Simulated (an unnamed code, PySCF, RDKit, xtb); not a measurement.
# C3H8AlBr: ranking a sample of isomers

Which of a sample of isomers of C3H8AlBr is the most stable in the gas at 298.15 K, and what are its properties? The sample is small against all isomers, and the most stable one of this formula need not be in it.

The funnel: GFN2-xTB relaxations, single points with a density functional, relaxations at B3LYP/def2-SVP, harmonic vibrations (at GFN2-xTB), and a last energy at a higher level. All values are calculated.

2 further runs of the same task are left out: 2 set aside as unsound or not needed.

### 1 Possible bonding patterns

Isomers were taken from a list of plausible structures; this is a sample, not all of them. That gives 4 candidates.

```csv
label,SMILES,spin
c320,C[CH2][AlH][CH2]Br,singlet
c713,C[CH2][Al]([CH3])[Br],singlet
c882,[CH3][Al]([CH3])[CH2]Br,singlet
c955,[CH3][AlH][C@@H](C)Br,singlet
```

Candidates are built by distance geometry, with a force field where one applies, in up to four conformers (letters a to d).

**Question.** With final energies at CCSD(T)/def2-SVP + MP2/def2-TZVPP - MP2/def2-SVP, which structure will this search put lowest in free energy, and by what margin?

| quantity | value |
| --- | --- |
| lowest structure found | C[CH2][Al]([CH3])[Br], singlet |
| next finalist | [CH3][CH]1[Br][AlH]1[CH3] ‡, singlet, 45.4 kcal/mol higher in G |
| share at equilibrium, among the finalists | 100.0 % |
| dipole moment (PBE0/def2-SVPD) | 2.25 D |
| HOMO energy (PBE0/def2-SVPD) | -7.57 eV |
| LUMO energy (PBE0/def2-SVPD) | -0.88 eV |
| HOMO–LUMO gap (PBE0/def2-SVPD) | 6.68 eV |
| lowest excitation (TD-PBE0/def2-SVPD) | 5.25 eV (f = 0.000) |
| strongest of the states computed, same level | 6.12 eV (f = 0.131) |
| lowest triplet excitation, same level, Tamm-Dancoff | 4.97 eV |
| vertical ionisation energy | 9.37 eV |
| vertical electron affinity | -0.52 eV (unbound: the value depends on the basis) |
| vertical triplet less singlet | +4.93 eV |

`C[CH2][Al]([CH3])[Br]` comes out lowest. The margin of 45.4 kcal/mol over the next finalist is beyond the usual error of the last level; it says nothing of structures that weren't ranked. GFN2-xTB, HF/STO-3G, r2SCAN-D4/def2-SVP, B3LYP/def2-SVP, HF/def2-SVP and MP2/def2-SVP already put its bonding pattern lowest among the structures in one piece. The search is not exhaustive (a finite list of starts, one conformer a finalist), so a lower isomer can't be ruled out. Only 4 drawn patterns were tried, so whole families of isomers are missing, and the result ranks this sample alone.

‡ marks the bonded skeleton alone, with all bonds drawn single: no Lewis structure was assigned that passes a check against the bond lengths.

Hardware: 44 of the runs behind this (inputs of 13 atoms), on 2 threads of Intel Xeon at 2.5 GHz (Skylake/Cascade Lake). One program was a development build of the unnamed code.
